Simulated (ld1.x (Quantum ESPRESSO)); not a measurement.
# N: generating and testing an ultrasoft potential

Aim: build the potential from the settings below, then test how well it stands in for the atom: other configurations, scattering, ghost states and the plane-wave cutoff that it needs.

The numbers are computed with ld1.x (Quantum ESPRESSO) 7.5 (PBE, scalar-relativistic, spin-unpolarised reference atom).

## Step 1: The atom and the settings

The settings as typed:

```
element                 : nitrogen (N, Z = 7)
type                    : ultrasoft
frozen core             : [He]
valence charge          : 5
reference configuration : 2s2 2p3
partial waves           : 2s (bound): rcut 0.65, rcutus 0.85 bohr; 2s channel at -1.05 Ry: rcut 0.65, rcutus 0.85 bohr; 2p (bound): rcut 1.75, rcutus 1.85 bohr; 2p channel at 3.2 Ry: rcut 1.75, rcutus 1.85 bohr; 3d channel at -0.05 Ry: rcut 1.50, rcutus 1.60 bohr
local potential         : all-electron potential smoothed inside 1.30 bohr (lloc = -1)
core correction         : Bessel-smoothed model core inside 0.65 bohr
augmentation charge     : built from norm-conserving waves at rcut, not smoothed further
```

The outer shells as boxes (Hund's rule for the drawing; the calculation is spin-unpolarised):

```
[He] core
2s [↑↓]
2p [↑ ][↑ ][↑ ]
```

The nodes and maxima of the atom's own shells, from an earlier all-electron run, set the scale for the radii.

All-electron outer shells of the reference configuration (PBE, scalar-relativistic, ld1.x):

```csv
shell,level (eV),outermost node (bohr),outermost maximum (bohr)
1s,-384.72,–,0.15
2s,-18.58,0.32,1.02
2p,-7.09,–,0.98
```

## Step 2: The generation run

Contents of N.in:

```
 &input
   title='N', zed=7., rel=1, dft='PBE', iswitch=3,
   config='[He] 2s2 2p3 3d-2',
   nld=3, rlderiv=2.00, eminld=-3.0, emaxld=5.0, deld=0.02
 /
 &inputp
   pseudotype=3, tm=.true., lloc=-1, rcloc=1.30,
   nlcc=.true., new_core_ps=.true., rcore=0.65,
   file_pseudopw='N.UPF', file_wfcaegen='ae.wfc', file_wfcncgen='nc.wfc', file_beta='beta', file_chi='chi', file_wfcusgen='us.wfc'
 /
5
2S  1  0   2.00   0.00  0.65  0.85  0.0
2S  1  0   0.00  -1.05  0.65  0.85  0.0
2P  2  1   3.00   0.00  1.75  1.85  0.0
2P  2  1   0.00   3.20  1.75  1.85  0.0
3D  3  2  -2.00  -0.05  1.50  1.60  0.0
 &test
   configts(1)='2s2 2p3'
 /
```

Run with:

```sh
$ ld1.x < N.in > N.out
```

Output in N.out (without the banner and most projector matrices):

```text
     Program LD1 v.7.5

     !!!!!!!!!!!!!!!!!!! WARNING !!!!!!!!!!!!!!!!!!!!!!!
     Message from routine ld1_readin:
     US requires at least two energies per channel 3D
     !!!!!!!!!!!!!!!!!!!!!!!!!!!!!!!!!!!!!!!!!!!!!!!!!!!
     --------------------------- All-electron run ----------------------------

     N
     scalar relativistic calculation

     atomic number is  7.00
     dft =PBE   lsd =0 sic =0 latt =0  beta=0.20 tr2=1.0E-14
     Exchange-correlation= PBE
                           (   1   4   3   4   0   0   0)
     mesh =1085 r(mesh) =  99.89202 a.u. xmin = -7.00 dx = 0.01250
     1 Ry =  13.60569312 eV, c = 137.03599908

     n l     nl                  e(Ry)          e(Ha)          e(eV)
     1 0     1S 1( 2.00)       -28.2764       -14.1382      -384.7204
     2 0     2S 1( 2.00)        -1.3658        -0.6829       -18.5828
     2 1     2P 1( 3.00)        -0.5211        -0.2606        -7.0900

     final scf error:  5.8E-15 reached in  23 iterations

     Etot =    -108.906480 Ry,     -54.453240 Ha,   -1481.748142 eV

     Ekin =     108.686336 Ry,      54.343168 Ha,    1478.752934 eV
     Encl =    -256.222520 Ry,    -128.111260 Ha,   -3486.084983 eV
     Eh   =      51.762930 Ry,      25.881465 Ha,     704.270546 eV
     Exc  =     -13.133226 Ry,      -6.566613 Ha,    -178.686639 eV

     normalization and overlap integrals

     s(1S/1S) =  1.000000  <r> =   0.2297  <r2> =    0.0714  r(max) =   0.1483
     s(2S/2S) =  1.000000  <r> =   1.3197  <r2> =    2.1153  r(max) =   1.0167
     s(2P/2P) =  1.000000  <r> =   1.4841  <r2> =    2.9193  r(max) =   0.9793

     ------------------------ End of All-electron run ------------------------

     --------------------- Generating US pseudopotential ---------------------

      Generating local potential from pseudized AE potential:
      Matching radius rcloc =   1.3000

      Local pseudo, rcloc= 1.289 Estimated cut-off energy=    14.69 Ry

      Computing core charge for nlcc:

       r > 0.66 : true rho core
      Core charge pseudized with two Bessel functions
      Integrated core pseudo-charge :   0.46

      Wfc   2S  rcut= 0.656  Using Troullier-Martins method
      Wfc-us  2S rcutus= 0.843  Estimated cut-off energy=    59.86 Ry

      Wfc   2S  rcut= 0.656  Using Troullier-Martins method
      Wfc-us  2S rcutus= 0.843  Estimated cut-off energy=    60.29 Ry

      Wfc   2P  rcut= 1.740  Using Troullier-Martins method
      Wfc-us  2P rcutus= 1.830  Estimated cut-off energy=    23.58 Ry

      Wfc   2P  rcut= 1.740  Using Troullier-Martins method
      Wfc-us  2P rcutus= 1.830  Estimated cut-off energy=    20.23 Ry

      Wfc   3D  rcut= 1.498  Using Troullier-Martins method
      Wfc-us  3D rcutus= 1.615  Estimated cut-off energy=    38.90 Ry

     ------------------- End of pseudopotential generation -------------------

     [... the all-electron block is printed once more ...]


     Computing logarithmic derivative in   2.00945
     Computing logarithmic derivative in   2.00945
     Computing the partial wave expansion
     R is outside the sphere for l=    0 j= 0.00
     R is outside the sphere for l=    0 j= 0.00
     R is outside the sphere for l=    1 j= 0.00
     R is outside the sphere for l=    1 j= 0.00
     R is outside the sphere for l=    2 j= 0.00

     ---------------------- Testing the pseudopotential ----------------------

     N
     scalar relativistic calculation

     atomic number is  7.00   valence charge is  5.00
     dft =PBE   lsd =0 sic =0 latt =0  beta=0.20 tr2=1.0E-14
     mesh =1085 r(mesh) =  99.89202 xmin = -7.00 dx = 0.01250

     n l     nl             e AE (Ry)        e PS (Ry)    De AE-PS (Ry)
     1 0     2S   1( 2.00)       -1.36581       -1.36582        0.00001
     2 1     2P   1( 3.00)       -0.52111       -0.52111        0.00000

     eps = 4.2E-17  iter =  4

     Etot =    -108.906480 Ry,     -54.453240 Ha,   -1481.748142 eV
     Etotps =   -19.948258 Ry,      -9.974129 Ha,    -271.409878 eV

     Ekin =       7.636066 Ry,       3.818033 Ha,     103.893974 eV
     Encl =     -41.771687 Ry,     -20.885843 Ha,    -568.332751 eV
     Ehrt =      16.185794 Ry,       8.092897 Ha,     220.218951 eV
     Ecxc =      -5.308107 Ry,      -2.654054 Ha,     -72.220477 eV
     (Ecc =      -0.718073 Ry,      -0.359036 Ha,      -9.769879 eV)
     Epseu=       3.309675 Ry,       1.654838 Ha,      45.030426 eV

     ---------------------- End of pseudopotential test ----------------------
```

Wall time 1.2 s (1 thread of Neoverse-V2, shared host). This counts the later configuration tests of the new file too.

All-electron and pseudo partial waves u(r) = r·R(r), from the program's wave files:

| r (bohr) | 2p AE | 2p PS | 2s AE | 2s PS |
| --- | --- | --- | --- | --- |
| 0.093 | 0.0644 | 0.0115 | -0.3765 | 0.0825 |
| 0.185 | 0.1910 | 0.0447 | -0.3206 | 0.1697 |
| 0.278 | 0.3291 | 0.0980 | -0.1075 | 0.2672 |
| 0.370 | 0.4532 | 0.1665 | 0.1361 | 0.3735 |
| 0.463 | 0.5575 | 0.2469 | 0.3623 | 0.4875 |
| 0.555 | 0.6389 | 0.3322 | 0.5468 | 0.6002 |
| 0.648 | 0.7005 | 0.4187 | 0.6895 | 0.7052 |
| 0.740 | 0.7424 | 0.4994 | 0.7891 | 0.7912 |
| 0.833 | 0.7680 | 0.5716 | 0.8530 | 0.8530 |
| 0.925 | 0.7795 | 0.6303 | 0.8860 | 0.8860 |
| 1.018 | 0.7798 | 0.6746 | 0.8952 | 0.8952 |
| 1.110 | 0.7715 | 0.7029 | 0.8860 | 0.8860 |
| 1.203 | 0.7562 | 0.7160 | 0.8630 | 0.8630 |
| 1.295 | 0.7362 | 0.7155 | 0.8305 | 0.8305 |
| 1.388 | 0.7124 | 0.7038 | 0.7912 | 0.7912 |
| 1.480 | 0.6864 | 0.6838 | 0.7481 | 0.7481 |
| 1.573 | 0.6585 | 0.6582 | 0.7024 | 0.7024 |
| 1.665 | 0.6299 | 0.6301 | 0.6565 | 0.6565 |
| 1.758 | 0.6007 | 0.6008 | 0.6103 | 0.6103 |
| 1.850 | 0.5719 | 0.5719 | 0.5657 | 0.5657 |
| 1.943 | 0.5431 | 0.5431 | 0.5223 | 0.5223 |
| 2.035 | 0.5152 | 0.5152 | 0.4812 | 0.4812 |
| 2.128 | 0.4878 | 0.4878 | 0.4420 | 0.4420 |
| 2.220 | 0.4616 | 0.4616 | 0.4055 | 0.4055 |
| 2.313 | 0.4361 | 0.4361 | 0.3710 | 0.3710 |
| 2.405 | 0.4119 | 0.4119 | 0.3392 | 0.3392 |

## Step 3: Configuration tests

Contents of N.test.in:

```
 &input
   title='N', zed=7., rel=1, dft='PBE', iswitch=2,
   config='[He] 2s2 2p3 3d-2'
 /
 &test
   file_pseudo='N.UPF', nconf=8,
   configts(1)='2s2 2p3',
   configts(2)='2s2 2p2',
   configts(3)='2s2 2p1',
   configts(4)='2s2 2p0',
   configts(5)='2s1 2p0',
   configts(6)='2s0 2p5',
   configts(7)='2s1 2p4',
   configts(8)='2s2 2p3.3'
 /
```

Run with:

```sh
$ ld1.x < N.test.in > N.test.out
```

N.test.out, the pseudopotential blocks:

```text
     ---------------------- Testing the pseudopotential ----------------------

     N
     scalar relativistic calculation

     atomic number is  7.00   valence charge is  5.00
     dft =PBE   lsd =0 sic =0 latt =0  beta=0.20 tr2=1.0E-14
     mesh =1085 r(mesh) =  99.89202 xmin = -7.00 dx = 0.01250

     n l     nl             e AE (Ry)        e PS (Ry)    De AE-PS (Ry)
     1 0     2S   1( 2.00)       -1.36581       -1.36582        0.00001
     2 1     2P   1( 3.00)       -0.52111       -0.52111        0.00000

     eps = 4.2E-17  iter =  4

     Etot =    -108.906480 Ry,     -54.453240 Ha,   -1481.748142 eV
     Etotps =   -19.948258 Ry,      -9.974129 Ha,    -271.409878 eV

     Ekin =       7.636066 Ry,       3.818033 Ha,     103.893974 eV
     Encl =     -41.771687 Ry,     -20.885843 Ha,    -568.332751 eV
     Ehrt =      16.185794 Ry,       8.092897 Ha,     220.218951 eV
     Ecxc =      -5.308107 Ry,      -2.654054 Ha,     -72.220477 eV
     (Ecc =      -0.718073 Ry,      -0.359036 Ha,      -9.769879 eV)
     Epseu=       3.309675 Ry,       1.654838 Ha,      45.030426 eV

     ---------------------- End of pseudopotential test ----------------------

     ---------------------- Testing the pseudopotential ----------------------

     N
     [...]
     n l     nl             e AE (Ry)        e PS (Ry)    De AE-PS (Ry)
     1 0     2S   1( 2.00)       -2.38592       -2.38173       -0.00419
     2 1     2P   1( 2.00)       -1.52057       -1.51206       -0.00851  !

     eps = 9.1E-16  iter =  9

     Etot =    -107.907526 Ry,     -53.953763 Ha,   -1468.156687 eV
     Etotps =   -18.952742 Ry,      -9.476371 Ha,    -257.865190 eV
     dEtot_ae =       0.998954 Ry
     dEtot_ps =       0.995516 Ry,   Delta E=       0.003437 Ry

     [...]
     ---------------------- End of pseudopotential test ----------------------

     ---------------------- Testing the pseudopotential ----------------------

     N
     [...]
     n l     nl             e AE (Ry)        e PS (Ry)    De AE-PS (Ry)
     1 0     2S   1( 2.00)       -3.61318       -3.59837       -0.01480  !
     2 1     2P   1( 1.00)       -2.75706       -2.72640       -0.03066  !

     eps = 6.6E-16  iter =  9

     Etot =    -105.786813 Ry,     -52.893407 Ha,   -1439.302915 eV
     Etotps =   -16.849959 Ry,      -8.424979 Ha,    -229.255368 eV
     dEtot_ae =       3.119667 Ry
     dEtot_ps =       3.098299 Ry,   Delta E=       0.021367 Ry

     [...]
     ---------------------- End of pseudopotential test ----------------------

     ---------------------- Testing the pseudopotential ----------------------

     N
     [...]
     n l     nl             e AE (Ry)        e PS (Ry)    De AE-PS (Ry)
     1 0     2S   1( 2.00)       -5.00709       -4.96531       -0.04178  !
     2 1     2P   1( 0.00)       -4.19522       -4.11379       -0.08143  !

     eps = 6.8E-16  iter = 12

     Etot =    -102.326325 Ry,     -51.163163 Ha,   -1392.220578 eV
     Etotps =   -13.442147 Ry,      -6.721074 Ha,    -182.889732 eV
     dEtot_ae =       6.580155 Ry
     dEtot_ps =       6.506111 Ry,   Delta E=       0.074044 Ry

     [...]
     ---------------------- End of pseudopotential test ----------------------

     ---------------------- Testing the pseudopotential ----------------------

     N
     [...]
     n l     nl             e AE (Ry)        e PS (Ry)    De AE-PS (Ry)
     1 0     2S   1( 1.00)       -6.43650       -6.37266       -0.06384  !
     2 1     2P   1( 0.00)       -5.70130       -5.56661       -0.13469  !

     eps = 8.0E-15  iter =  8

     Etot =     -96.606746 Ry,     -48.303373 Ha,   -1314.401743 eV
     Etotps =    -7.774158 Ry,      -3.887079 Ha,    -105.772812 eV
     dEtot_ae =      12.299733 Ry
     dEtot_ps =      12.174100 Ry,   Delta E=       0.125634 Ry

     [...]
     ---------------------- End of pseudopotential test ----------------------

     ---------------------- Testing the pseudopotential ----------------------

     N
     [...]
     n l     nl             e AE (Ry)        e PS (Ry)    De AE-PS (Ry)
     1 0     2S   1( 0.00)       -1.42868       -1.42895        0.00027
     2 1     2P   1( 5.00)       -0.58014       -0.58247        0.00233

     eps = 2.0E-17  iter =  9

     Etot =    -107.213001 Ry,     -53.606501 Ha,   -1458.707190 eV
     Etotps =   -18.256742 Ry,      -9.128371 Ha,    -248.395626 eV
     dEtot_ae =       1.693479 Ry
     dEtot_ps =       1.691516 Ry,   Delta E=       0.001962 Ry

     [...]
     ---------------------- End of pseudopotential test ----------------------

     ---------------------- Testing the pseudopotential ----------------------

     N
     [...]
     n l     nl             e AE (Ry)        e PS (Ry)    De AE-PS (Ry)
     1 0     2S   1( 1.00)       -1.39869       -1.39926        0.00058
     2 1     2P   1( 4.00)       -0.55190       -0.55342        0.00152

     eps = 3.5E-15  iter =  9

     Etot =    -108.060693 Ry,     -54.030347 Ha,   -1470.240630 eV
     Etotps =   -19.102934 Ry,      -9.551467 Ha,    -259.908658 eV
     dEtot_ae =       0.845786 Ry
     dEtot_ps =       0.845324 Ry,   Delta E=       0.000462 Ry

     [...]
     ---------------------- End of pseudopotential test ----------------------

     ---------------------- Testing the pseudopotential ----------------------

     N
     [...]
     n l     nl             e AE (Ry)        e PS (Ry)    De AE-PS (Ry)
     1 0     2S   1( 2.00)       -1.11160       -1.11206        0.00046
     2 1     2P   1( 3.30)       -0.27726       -0.27813        0.00087

     eps = 6.9E-16  iter = 12

     Etot =    -109.025475 Ry,     -54.512738 Ha,   -1483.367158 eV
     Etotps =   -20.067405 Ry,     -10.033702 Ha,    -273.030951 eV
     dEtot_ae =      -0.118996 Ry
     dEtot_ps =      -0.119147 Ry,   Delta E=       0.000151 Ry

     [...]
     ---------------------- End of pseudopotential test ----------------------
```

Excitation and ionisation energies from 2s2 2p3, with the error of the potential. The frozen-core shift comes from a second all-electron run, not shown, with the core orbitals held at their reference shape; it is that run's ΔE less the relaxed one.

| valence configuration | charge | ΔE all-electron (eV) | error AE − PS (meV) | frozen-core shift (meV) |
| --- | --- | --- | --- | --- |
| 2s2 2p2 | +1 | 13.591 | +47 | +0.1 |
| 2s2 2p1 | +2 | 42.445 | +291 | +1.8 |
| 2s2 2p0 | +3 | 89.528 | +1007 | +10.0 |
| 2s1 2p0 | +4 | 167.346 | +1709 | +33 |
| 2s0 2p5 | 0 | 23.041 | +27 | +1.6 |
| 2s1 2p4 | 0 | 11.508 | +6.3 | +0.4 |
| 2s2 2p3.3 | -0.3 | -1.619 | +2.1 | 0.0 |

## Step 4: Logarithmic derivatives

Taken from the files of the generation run. The phase is arctan(r·u′/u) with u = r·R, unwrapped, with energies in Ry. A pole is an energy at which the radial function vanishes at the test radius. The pseudo phase is shifted by a multiple of π to meet the all-electron one at the reference energy. Levels narrower than the energy grid can be missing from the poles. The last column is the largest difference on the grid between −1 and +1 Ry.

| channel | radius (bohr) | reference (Ry) | poles AE | poles PS | window around the reference with phases within 0.05 rad (Ry) | largest difference near zero (rad) |
| --- | --- | --- | --- | --- | --- | --- |
| s | 2.01 | -1.37 | -0.64 | -0.64 | the whole range | 0.000 |
| p | 2.01 | -0.52 | 0.23 | 0.21 | below 2.3 | 0.011 |
| d | 2.01 | -0.05 | none | none | the whole range | 0.000 |

Phases (rad) along the scan:

| E (Ry) | p AE | p PS | s AE | s PS |
| --- | --- | --- | --- | --- |
| -3.00 | 1.253 | 1.244 | 1.163 | 1.163 |
| -2.52 | 1.212 | 1.201 | 1.042 | 1.042 |
| -2.04 | 1.146 | 1.134 | 0.703 | 0.702 |
| -1.56 | 1.020 | 1.006 | -0.602 | -0.602 |
| -1.08 | 0.667 | 0.651 | -1.374 | -1.374 |
| -0.60 | -0.641 | -0.642 | -1.581 | -1.581 |
| -0.12 | -1.399 | -1.403 | -1.682 | -1.682 |
| 0.36 | -1.614 | -1.619 | -1.754 | -1.754 |
| 0.84 | -1.727 | -1.731 | -1.819 | -1.819 |
| 1.32 | -1.817 | -1.816 | -1.891 | -1.891 |
| 1.80 | -1.915 | -1.899 | -1.984 | -1.984 |
| 2.28 | -2.049 | -1.997 | -2.122 | -2.123 |
| 2.76 | -2.274 | -2.129 | -2.360 | -2.362 |
| 3.24 | -2.720 | -2.328 | -2.809 | -2.814 |
| 3.72 | -3.452 | -2.647 | -3.472 | -3.478 |
| 4.20 | -4.007 | -3.119 | -3.975 | -3.979 |
| 4.68 | -4.281 | -3.609 | -4.242 | -4.244 |

## Step 5: Cutoff and ghost test in a Bessel basis

This step uses the generator's waves and projectors in a separate script. Basis: spherical Bessel functions vanishing at 20 bohr, q² up to the cutoff; potential fixed at the reference.

Even at 400 Ry an occupied level stays 552 mRy from its reference, so no cutoffs are read; the levels have long settled, so the basis size isn't the cause: the level found isn't the valence state, or the test fails for this file. The basis also finds an s level at -68.79 Ry, a p level at -5.67 Ry, below the valence levels, which may be a ghost. The ghost test is not conclusive.

## Step 6: Summary of results

```
                                                quantity                   value
                                                 cutoffs          not determined
                                            bound ghosts          not determined
                            largest test error (AE − PS)  +1709 meV, for 2s1 2p0
largest phase difference near zero energy, channels read               0.011 rad
         lowest eigenvalue of the overlap (Bessel basis)               0.392 (p)
```

**Reading.** The worst unpolarised test, 2s1 2p0, is off by 1709 meV on 167.3 eV; by total energies transferability rates as poor. That test lies far up in energy; among those under 40 eV, nearer to bonding, the largest error is 47 meV. Freezing the core alone would shift it much less, so the error comes from the pseudisation. Even at 400 Ry an occupied level stays 552 mRy from its reference, so no cutoffs are read; the levels have long settled, so the basis size isn't the cause: the level found isn't the valence state, or the test fails for this file. The basis also finds an s level at -68.79 Ry, a p level at -5.67 Ry, below the valence levels, which may be a ghost. Ghosts could not be judged. Near zero energy the phases of the channels with partial waves agree within 0.011 rad. All of this concerns the isolated atom, not yet a solid.
